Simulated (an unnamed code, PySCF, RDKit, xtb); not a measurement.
# Solving AgNH2S, step by step

Only the formula AgNH2S is given. Aim: find the structure of lowest free energy at 298.15 K, then its properties.

The funnel: GFN2-xTB relaxations, single points with a density functional, relaxations at PBE0-D3(BJ)/def2-SVP, harmonic vibrations, and a last energy at a higher level. All values are calculated.

6 further runs of the same task are left out: 6 set aside as unsound or not needed.

## (1) Possible bonding patterns

All bonding patterns within simple valence rules are listed by program: one Lewis structure each, at most two rings and one unusual centre or charged pair. O–O, O–halogen and N–halogen bonds and N–N–N chains are not drawn. That gives 9 candidates.

| label | SMILES | spin |
| --- | --- | --- |
| c011 | N[S][Ag] | singlet |
| c083 | [S-][NH2+][Ag] | singlet |
| c251 | [NH]1[SH+][Ag-]1 | singlet |
| c355 | [NH2+]1[S][Ag-]1 | singlet |
| c392 | S=[NH+][AgH-] | singlet |
| c400 | S[NH][Ag] | singlet |
| c618 | [SH]#[N+][AgH-] | singlet |
| c669 | N=[SH][Ag] | singlet |
| c800 | N=[S+][AgH-] | singlet |

Candidates are built by distance geometry, with a force field where one applies, in up to four conformers (letters a to d). 3 starts with atoms placed at random are added, to find patterns that the rules miss.

## (2) First filter: tight binding

All 13 starts are relaxed the same way. One of them, c264 (atoms placed at random), in full:

Contents of start.xyz:

```xyz
5
c264
Ag     0.288570     0.554410    -1.825670
N     -0.174080    -1.138970     1.578110
S     -0.170230     0.339160     1.077960
H      0.968960     1.467780    -0.781500
H      1.077340    -0.655710    -0.227750
```

Run with:

```
$ xtb start.xyz --gfn 2 --opt
```

Standard output, cut to the lines that bear on the results:

```text
* xtb version 6.7.1
[...]
          :  # basis functions                  26          :
[...]
          :  # electrons                        24          :
[...]
          :  Hamiltonian                  GFN2-xTB          :
[...]
          :  net charge                          0          :
          :  unpaired electrons                  0          :
[...]
   *** convergence criteria satisfied after 28 iterations ***
[...]
   *** GEOMETRY OPTIMIZATION CONVERGED AFTER 30 ITERATIONS ***
[...]
   *** convergence criteria satisfied after 3 iterations ***
[...]
         ::                     SUMMARY                     ::
         :::::::::::::::::::::::::::::::::::::::::::::::::::::
         :: total energy             -10.994248747659 Eh    ::
         :: gradient norm              0.000310292095 Eh/a0 ::
         :: HOMO-LUMO gap              0.129769927994 eV    ::
         ::.................................................::
         :: SCC energy               -11.046302426968 Eh    ::
         :: -> isotropic ES            0.010523417829 Eh    ::
         :: -> anisotropic ES          0.004695671048 Eh    ::
         :: -> anisotropic XC         -0.011691490115 Eh    ::
         :: -> dispersion             -0.002906683269 Eh    ::
         :: repulsion energy           0.052053679309 Eh    ::
         :: add. restraining           0.000000000000 Eh    ::
         :: total charge              -0.000000000000 e     ::
         :::::::::::::::::::::::::::::::::::::::::::::::::::::
[...]
        12        1.8497           -0.3657170              -9.9517 (HOMO)
        13        0.1503           -0.3609481              -9.8219 (LUMO)
[...]
     #   Z          covCN         q      C6AA      α(0)
     1  47 Ag       1.820     0.054   258.369    33.241
     2   7 N        0.915    -0.218    25.740     7.336
     3  16 S        0.944     0.377   124.898    18.903
     4   1 H        0.921    -0.098     5.493     3.665
     5   1 H        0.928    -0.114     6.096     3.861
[...]
     #   Z sym  total        # sym  WBO       # sym  WBO       # sym  WBO
 ---------------------------------------------------------------------------
     1  47 Ag   1.952 --     4 H    0.900     5 H    0.624     3 S    0.280
                             2 N    0.148
     2   7 N    2.751 --     3 S    2.491     1 Ag   0.148     5 H    0.112
     3  16 S    3.052 --     2 N    2.491     1 Ag   0.280     5 H    0.242
     4   1 H    0.941 --     1 Ag   0.900
     5   1 H    0.979 --     1 Ag   0.624     3 S    0.242     2 N    0.112
 ---------------------------------------------------------------------------
[...]
molecular dipole:
                 x           y           z       tot (Debye)
 q only:        0.287      -0.090       0.700
   full:        0.025      -0.999      -0.116       2.556
molecular quadrupole (traceless):
[...]
          | TOTAL ENERGY              -10.994248747659 Eh   |
          | GRADIENT NORM               0.000310292095 Eh/α |
          | HOMO-LUMO GAP               0.129769927994 eV   |
           -------------------------------------------------
[...]
```

## (3) The minima found

13 of the 13 relaxations converged; 3 ended on a minimum already found. 10 distinct structures remain:

```
label   start      SMILES after     spin  energy (kcal/mol)           note
c355a   drawn          N[S][Ag]  singlet                0.0  bonds changed
 c730  random          N[S][Ag]  singlet                5.0               
c392a   drawn  [NH]1[S][AgH]1 ‡  singlet                5.8  bonds changed
c800a   drawn    [NH][S][AgH] ‡  singlet               14.1               
c618a   drawn    [SH][N][AgH] ‡  singlet               18.9               
c400a   drawn         S[NH][Ag]  singlet               20.3               
c083a   drawn    [S-][NH2+][Ag]  singlet               34.2               
c669a   drawn        N=[SH][Ag]  singlet               38.7               
 c264  random   [AgH2].[N][S] ‡  singlet               40.5     fell apart
 c171  random    [SH2][N][Ag] ‡  singlet               56.2
```

‡ marks the bonded skeleton alone, with all bonds drawn single: no Lewis structure was assigned that passes a check against the bond lengths.

## (4) Single points on the low minima

A choice of the minima (the low ones first, few conformers of a pattern, up to a cap) and the lowest that fell apart get a single point at r2SCAN-D4/def2-SVP on the tight-binding geometry, and one at HF/STO-3G for comparison. The lowest singlets are also tried as triplets at the same geometry (label ending in t). The first, c355a:

Contents of input.yaml:

```yaml
basis:
  gaussian:
    orbitals: def2-SVP
crystal:
  periodic: [false, false, false]
  atoms:
    - {symbol: Ag, position_ang: [-0.477600, -1.448131, -3.946861]}
    - {symbol: N, position_ang: [0.585757, -0.734053, -1.161621]}
    - {symbol: S, position_ang: [-0.925737, -0.338564, -1.961880]}
    - {symbol: H, position_ang: [0.356331, -1.226884, -0.303378]}
    - {symbol: H, position_ang: [1.032193, 0.141329, -0.904276]}
hamiltonian:
  xc: {name: r2SCAN}
  dispersion: d4
scf:
  lower_state_search: "off"
```

Run with:

```
$ dft run input.yaml --threads 1 --pin off --max-ram 2610MiB --events-out events.jsonl --progress --plain --runs-dir runs
```

Standard output, cut to the lines that bear on the results:

```text
Warning: RAYON_NUM_THREADS=1 ignored (pool sized by the plan → 1); use --threads N
Functional definition: r2SCAN
  name "r2SCAN"
[...]
775 factors; their error is unknown
[...]
mean field -16351.73397552 eV, -600.9151399971 hartree, gradient 6.3e-6 eV, S^2 0.000000; 0 other end points of the search recorded, 0 dependent functions left out
reference -16351.73398906 eV, -600.9151404947 hartree; 22, 22 occupied and 51, 51 virtual orbitals, 775 factors
Total energy: -16351.75752523 eV, -600.9160054328 hartree
Checks for a lower state left out: stability, starts, cluster_reference, orbital_swaps, neighbouring_geometries, increment
```

It took 4.8 s on 1 thread of AMD EPYC (Zen 3), shared host.

Relative energies in kcal/mol, each column from its lowest structure that stays in one piece:

| label | SMILES | spin | GFN2-xTB | HF/STO-3G | r2SCAN-D4/def2-SVP |
| --- | --- | --- | --- | --- | --- |
| c730 | N[S][Ag] | singlet | 5.0 | 8.4 | 0.0 |
| c355a | N[S][Ag] | singlet | 0.0 | 0.0 | 1.1 |
| c400a | S[NH][Ag] | singlet | 20.3 | 20.1 | 27.4 |
| c730t | N[S][Ag] | triplet | – | – | 40.1 |
| c800a | [NH][S][AgH] ‡ | singlet | 14.1 | 68.7 | 49.3 |
| c392a | [NH]1[S][AgH]1 ‡ | singlet | 5.8 | 13.0 | 50.1 |
| c400at | S[NH][Ag] | triplet | – | – | 58.0 |
| c618a | [SH][N][AgH] ‡ | singlet | 18.9 | 53.3 | 64.1 |
| c264 | [AgH2].[N][S] ‡ | singlet | 40.5 | 154.9 | 96.3 |

‡ marks the bonded skeleton alone, with all bonds drawn single: no Lewis structure was assigned that passes a check against the bond lengths.

## (5) Refinement at PBE0-D3(BJ)/def2-SVP

3 candidates are relaxed at PBE0-D3(BJ)/def2-SVP (chosen among the lowest in one piece). The first, c730:

Contents of input.yaml:

```yaml
crystal:
  periodic: [false, false, false]
  atoms:
    - {symbol: Ag, position_ang: [1.097177, -1.028839, 0.007890]}
    - {symbol: N, position_ang: [-1.622321, 0.986023, -0.158945]}
    - {symbol: S, position_ang: [-0.993221, -0.313183, 0.788293]}
    - {symbol: H, position_ang: [-1.801913, 0.711520, -1.116314]}
    - {symbol: H, position_ang: [-1.041312, 1.813399, -0.114504]}
basis:
  gaussian: {orbitals: def2-SVP}
hamiltonian: {xc: {name: PBE0}, dispersion: d3bj}
scf: {lower_state_search: off}
relax: {f_tol: 0.003}
```

Run with:

```
$ dft run input.yaml --threads 1 --pin off --max-ram 2610MiB --events-out events.jsonl --progress --plain --runs-dir runs
```

Standard output, cut to the lines that bear on the results:

```text
Warning: RAYON_NUM_THREADS=1 ignored (pool sized by the plan → 1); use --threads N
[...]
Functional definition: PBE0
  name "PBE0"
[...]
817 factors; integrals over basis functions are off by at most 3.9e-4 eV
[...]
mean field -16346.30757457 eV, -600.7157234402 hartree, gradient 9.5e-7 eV, S^2 0.000000; 0 other end points of the search recorded, 0 dependent functions left out
[...]
reference -16346.30760529 eV, -600.7157245693 hartree; 22, 22 occupied and 51, 51 virtual orbitals, 817 factors
relax step   1: F+E_penalty+E_count = -16346.40542743 eV  Δ(F+E_penalty+E_count) = +0.000e0 eV  max|allowed force component| = 5.800e-1 eV/Å  Δτ_max = 0.0000 Å  (17 SCF iters, accepted)
[...]
relax step   7: F+E_penalty+E_count = -16346.42021893 eV  Δ(F+E_penalty+E_count) = -1.134e-5 eV  max|allowed force component| = 5.010e-3 eV/Å  Δτ_max = 0.0015 Å  (15 SCF iters, accepted)
[...]
relax step   8: F+E_penalty+E_count = -16346.42021963 eV  Δ(F+E_penalty+E_count) = -7.074e-7 eV  max|allowed force component| = 1.654e-3 eV/Å  Δτ_max = 0.0003 Å  (12 SCF iters, accepted)
Total energy: -16346.42025023 eV, -600.7198641943 hartree
Atom 0 at     1.098747    -1.024575    -0.000978 Å, force    -0.000245     0.000158    -0.000048 eV/Å
Atom 1 at    -1.593378     0.965443    -0.159725 Å, force     0.000116    -0.001654     0.001518 eV/Å
Atom 2 at    -1.011081    -0.308499     0.800588 Å, force    -0.000380     0.001041    -0.000722 eV/Å
Atom 3 at    -1.807070     0.715288    -1.120414 Å, force     0.000001    -0.000170    -0.000760 eV/Å
Atom 4 at    -1.048808     1.821263    -0.113052 Å, force     0.000509     0.000625     0.000012 eV/Å
Dipole moment:     0.595330     0.044601    -0.496978 e Å
Checks for a lower state left out: stability, starts, cluster_reference, orbital_swaps, neighbouring_geometries, increment
```

Run time: 51 s. Hardware: 1 thread of AMD EPYC (Zen 3), shared host.

Energy change by step (eV): 0.0000, -0.0079, -0.0098, -0.0144, -0.0147, -0.0148, -0.0148, -0.0148.

After the run. Bond lengths: Ag1–S3 2.368 Å, N2–S3 1.698 Å, N2–H4 1.015 Å, N2–H5 1.015 Å. Angles: Ag1–S3–N2 109.9°, S3–N2–H4 115.0°, S3–N2–H5 115.0°, H4–N2–H5 111.3°.

## (6) The relaxed candidates

| label | spin | r2SCAN-D4/def2-SVP (kcal/mol) | PBE0-D3(BJ)/def2-SVP, relaxed (kcal/mol) | time |
| --- | --- | --- | --- | --- |
| c730 | singlet | 0.0 | 0.0 | 51 s |
| c355a | singlet | 1.1 | 0.2 | 45 s |
| c400a | singlet | 27.4 | 27.9 | 52 s |

c730: Bond lengths: Ag1–S3 2.368 Å, N2–S3 1.698 Å, N2–H4 1.015 Å, N2–H5 1.015 Å. Angles: Ag1–S3–N2 109.9°, S3–N2–H4 115.0°, S3–N2–H5 115.0°, H4–N2–H5 111.3°.

c355a: Bond lengths: Ag1–S3 2.354 Å, N2–S3 1.725 Å, N2–H4 1.017 Å, N2–H5 1.017 Å. Angles: Ag1–S3–N2 102.1°, S3–N2–H4 110.5°, S3–N2–H5 110.5°, H4–N2–H5 109.5°.

c400a: Bond lengths: Ag1–N2 2.056 Å, N2–S3 1.706 Å, S3–H4 1.362 Å, N2–H5 1.019 Å. Angles: Ag1–N2–S3 117.9°, Ag1–N2–H5 110.2°, S3–N2–H5 107.6°, N2–S3–H4 98.7°.

## (7) Vibrations and thermal terms

The lowest few in one piece go on as finalists. Harmonic vibrations at PBE0-D3(BJ)/def2-SVP test each finalist and give the zero-point energy and the thermal terms. The first, c730:

Contents of input.yaml:

```yaml
basis:
  gaussian:
    orbitals: def2-SVP
crystal:
  periodic: [false, false, false]
  atoms:
    - {symbol: Ag, position_ang: [1.098747, -1.024575, -0.000978]}
    - {symbol: N, position_ang: [-1.593378, 0.965443, -0.159725]}
    - {symbol: S, position_ang: [-1.011081, -0.308499, 0.800588]}
    - {symbol: H, position_ang: [-1.807070, 0.715288, -1.120414]}
    - {symbol: H, position_ang: [-1.048808, 1.821263, -0.113052]}
hamiltonian:
  xc: pbe0
  dispersion: d3bj
scf:
  lower_state_search: off
phonons: {}
```

Run with:

```
$ dft run input.yaml --threads 1 --pin off --max-ram 2610MiB --events-out events.jsonl --progress --plain --runs-dir runs
```

Standard output, cut to the lines that bear on the results:

```text
Warning: RAYON_NUM_THREADS=1 ignored (pool sized by the plan → 1); use --threads N
Functional definition: PBE0
  name "PBE0"
[...]
817 factors; integrals over basis functions are off by at most 4.0e-4 eV
[...]
mean field -16346.32223294 eV, -600.7162621254 hartree, gradient 9.2e-7 eV, S^2 0.000000; 0 other end points of the search recorded, 0 dependent functions left out
[...]
reference -16346.32226354 eV, -600.7162632501 hartree; 22, 22 occupied and 51, 51 virtual orbitals, 817 factors
[...]
817 factors; integrals over basis functions are off by at most 4.0e-4 eV
mean field -16346.32224166 eV, -600.7162624457 hartree, gradient 3.1e-6 eV, S^2 0.000000; 0 other end points of the search recorded, 0 dependent functions left out
[...]
reference -16346.32227226 eV, -600.7162635703 hartree; 22, 22 occupied and 51, 51 virtual orbitals, 817 factors
[...]
817 factors; integrals over basis functions are off by at most 4.0e-4 eV
[...]
reference -16346.32224901 eV, -600.7162627159 hartree; 22, 22 occupied and 51, 51 virtual orbitals, 817 factors
Total energy: -16346.42025070 eV, -600.7198642117 hartree
Atom 0 at     1.098747    -1.024575    -0.000978 Å, force    -0.000215     0.000144    -0.000056 eV/Å
Atom 1 at    -1.593378     0.965443    -0.159725 Å, force     0.000124    -0.001633     0.001502 eV/Å
Atom 2 at    -1.011081    -0.308499     0.800588 Å, force    -0.000402     0.001043    -0.000710 eV/Å
Atom 3 at    -1.807070     0.715288    -1.120414 Å, force    -0.000001    -0.000165    -0.000748 eV/Å
Atom 4 at    -1.048808     1.821263    -0.113052 Å, force     0.000494     0.000611     0.000011 eV/Å
Dipole moment:     0.595329     0.044602    -0.496978 e Å
Vibrations: 170.69 308.87 364.96 580.50 872.19 1062.68 1574.79 3560.12 3673.11 cm⁻¹, zero-point energy 0.754315 eV
Checks for a lower state left out: stability, starts, cluster_reference, orbital_swaps, neighbouring_geometries, increment
```

It took 2.4 min on 1 thread of AMD EPYC (Zen 3), shared host.

## (8) Thermal terms of the finalists

At 298.15 K and 1 atm, ideal gas, rigid rotor and harmonic oscillator:

| label | SMILES | spin | point group | lowest mode (cm⁻¹) | zero-point (kcal/mol) | G − E (kcal/mol) |
| --- | --- | --- | --- | --- | --- | --- |
| c730 | N[S][Ag] | singlet | Cs | 171 | 17.4 | -0.8 |
| c355a | N[S][Ag] | singlet | Cs | 155 | 17.3 | -1.0 |
| c400a | S[NH][Ag] | singlet | C1 | 143 | 15.1 | -3.6 |

Chiral structures get −RT ln 2 for their mirror image.

## (9) Energies at the top level

Each finalist gets a single point at CCSD(T)/def2-TZVPP.

c730, CCSD(T)/def2-TZVPP:

input.yaml, as its differences from that of step 7:

```diff
@@ -1,4 +1 @@
-basis:
-  gaussian:
-    orbitals: def2-SVP
 crystal:
@@ -11,7 +8,7 @@
     - {symbol: H, position_ang: [-1.048808, 1.821263, -0.113052]}
-hamiltonian:
-  xc: pbe0
-  dispersion: d3bj
-scf:
-  lower_state_search: off
-phonons: {}
+basis:
+  gaussian:
+    orbitals: def2-TZVPP
+correlation:
+  method: ccsd_t
+  frozen_orbitals: {H: 0, S: 5, Ag: 0, "N": 1}
```

Run with:

```
$ dft run input.yaml --threads 1 --pin off --max-ram 2610MiB --events-out events.jsonl --progress --plain --runs-dir runs
```

Standard output, cut to the lines that bear on the results:

```text
Warning: RAYON_NUM_THREADS=1 ignored (pool sized by the plan → 1); use --threads N
Functional definition: HF
  name "HF"
[...]
984 factors; integrals over basis functions are off by at most 9.5e-4 eV
[...]
mean field -16307.29693475 eV, -599.2821088692 hartree, gradient 1.4e-6 eV, S^2 0.000000; 0 other end points of the search recorded, 0 dependent functions left out
6 core orbitals not correlated: weight in the atoms' cores, before any rotation towards them, 1.000 or more for the frozen orbitals, at most 0.000 for the correlated occupied ones
reference -16307.29693475 eV, -599.2821088692 hartree; 16, 16 occupied and 135, 135 virtual orbitals, 984 factors
second order -28.95940303 eV of doubles, -0.00000000 eV of singles
cycle   1  -27.74051032 eV  change     1.2e0 eV  update   1.5e-1
[...]
cycle  14  -28.60486986 eV  change    9.6e-6 eV  update   7.9e-6
perturbative correction -1.09545325 eV, -0.0402571643 hartree
Total energy: -16336.99725786 eV, -600.3735756118 hartree
```

Wall time 4.1 min (1 thread of AMD EPYC (Zen 3), shared host); peak memory 1.3 GiB.

## (10) c355a at CCSD(T)/def2-TZVPP

Contents of input.yaml:

```yaml
crystal:
  periodic: [false, false, false]
  atoms:
    - {symbol: Ag, position_ang: [-0.522827, -1.459431, -4.029259]}
    - {symbol: N, position_ang: [0.566536, -0.707593, -1.119656]}
    - {symbol: S, position_ang: [-0.890967, -0.365467, -1.977125]}
    - {symbol: H, position_ang: [0.366134, -1.228455, -0.268939]}
    - {symbol: H, position_ang: [1.052068, 0.154642, -0.883036]}
basis:
  gaussian:
    orbitals: def2-TZVPP
correlation:
  method: ccsd_t
  frozen_orbitals: {H: 0, S: 5, Ag: 0, "N": 1}
```

Run with:

```
$ dft run input.yaml --threads 1 --pin off --max-ram 2610MiB --events-out events.jsonl --progress --plain --runs-dir runs
```

Standard output, cut to the lines that bear on the results:

```text
Warning: RAYON_NUM_THREADS=1 ignored (pool sized by the plan → 1); use --threads N
Functional definition: HF
  name "HF"
[...]
987 factors; integrals over basis functions are off by at most 7.4e-4 eV
[...]
mean field -16307.38706746 eV, -599.2854211853 hartree, gradient 1.4e-6 eV, S^2 0.000000; 0 other end points of the search recorded, 0 dependent functions left out
6 core orbitals not correlated: weight in the atoms' cores, before any rotation towards them, 1.000 or more for the frozen orbitals, at most 0.000 for the correlated occupied ones
reference -16307.38706746 eV, -599.2854211853 hartree; 16, 16 occupied and 135, 135 virtual orbitals, 987 factors
second order -28.88221749 eV of doubles, -0.00000000 eV of singles
cycle   1  -27.70986405 eV  change     1.2e0 eV  update   1.4e-1
[...]
cycle  14  -28.54777345 eV  change   -8.0e-7 eV  update   7.8e-6
perturbative correction -1.07449802 eV, -0.0394870738 hartree
Total energy: -16337.00933893 eV, -600.3740195829 hartree
```

It took 4.3 min on 1 thread of AMD EPYC (Zen 3), shared host; peak memory 1.3 GiB.

## (11) The ranking

Energies in kcal/mol from c355a; G adds the thermal terms to the CCSD(T)/def2-TZVPP energy. The columns left of the relaxed level are at the tight-binding geometries.

| label | SMILES | spin | GFN2-xTB | HF/STO-3G | r2SCAN-D4/def2-SVP | PBE0-D3(BJ)/def2-SVP | HF/def2-TZVPP | MP2/def2-TZVPP | CCSD(T)/def2-TZVPP | G | share at equilibrium | T1 |
| --- | --- | --- | --- | --- | --- | --- | --- | --- | --- | --- | --- | --- |
| c355a | N[S][Ag] | singlet | 0.0 | 0.0 | 0.0 | 0.0 | 0.0 | 0.0 | 0.0 | 0.0 | 69.8 % | 0.027 |
| c730 | N[S][Ag] | singlet | 5.0 | 8.4 | -1.1 | -0.2 | 2.1 | 0.3 | 0.3 | 0.5 | 30.2 % | 0.029 |
| c400a | S[NH][Ag] | singlet | 20.3 | 20.1 | 26.4 | 27.7 | 27.6 | 23.4 | 24.0 | 21.4 | < 0.1 % | 0.028 |

Lowest found: c355a, `N[S][Ag]`, a singlet of point group Cs. Bond lengths: Ag1–S3 2.354 Å, N2–S3 1.725 Å, N2–H4 1.017 Å, N2–H5 1.017 Å. Angles: Ag1–S3–N2 102.1°, S3–N2–H4 110.5°, S3–N2–H5 110.5°, H4–N2–H5 109.5°.

```xyz
5

Ag   -0.5228   -1.4594   -4.0293
N     0.5665   -0.7076   -1.1197
S    -0.8910   -0.3655   -1.9771
H     0.3661   -1.2285   -0.2689
H     1.0521    0.1546   -0.8830
```

## (12) Density, orbitals and dipole (PBE0/def2-TZVPD)

Contents of input.yaml:

```yaml
basis:
  gaussian:
    orbitals: def2-TZVPD
crystal:
  periodic: [false, false, false]
  atoms:
    - {symbol: Ag, position_ang: [-0.522827, -1.459431, -4.029259]}
    - {symbol: "N", position_ang: [0.566536, -0.707593, -1.119656]}
    - {symbol: S, position_ang: [-0.890967, -0.365467, -1.977125]}
    - {symbol: H, position_ang: [0.366134, -1.228455, -0.268939]}
    - {symbol: H, position_ang: [1.052068, 0.154642, -0.883036]}
hamiltonian:
  xc: {name: PBE0}
output: {forces: true, orbitals: {seedname: orbitals}}
```

Run with:

```
$ dft run input.yaml --threads 1 --pin off --max-ram 2610MiB --events-out events.jsonl --progress --plain --runs-dir runs
```

Standard output, cut to the lines that bear on the results:

```text
Warning: RAYON_NUM_THREADS=1 ignored (pool sized by the plan → 1); use --threads N
Functional definition: PBE0
  name "PBE0"
[...]
982 factors; their error is unknown
[...]
mean field -16352.97790615 eV, -600.9608536046 hartree, gradient 4.5e-5 eV, S^2 0.000000; 0 other end points of the search recorded, 0 dependent functions left out
[...]
reference -16352.97794694 eV, -600.9608551035 hartree; 22, 22 occupied and 119, 119 virtual orbitals, 982 factors
Total energy: -16352.97794694 eV, -600.9608551035 hartree
Atom 0 at    -0.522827    -1.459431    -4.029259 Å, force    -0.043788     0.083616     0.139325 eV/Å
Atom 1 at     0.566536    -0.707593    -1.119656 Å, force    -0.045510     0.109397     0.195465 eV/Å
Atom 2 at    -0.890967    -0.365467    -1.977125 Å, force     0.214390    -0.127214    -0.046922 eV/Å
Atom 3 at     0.366134    -1.228455    -0.268939 Å, force     0.023128     0.139890    -0.220622 eV/Å
Atom 4 at     1.052068     0.154642    -0.883036 Å, force    -0.148220    -0.205689    -0.067246 eV/Å
Dipole moment:     0.238015    -0.276560    -0.356837 e Å
```

It took 14 s on 1 thread of AMD EPYC (Zen 3), shared host.

(Continued in part 2 of 2.)
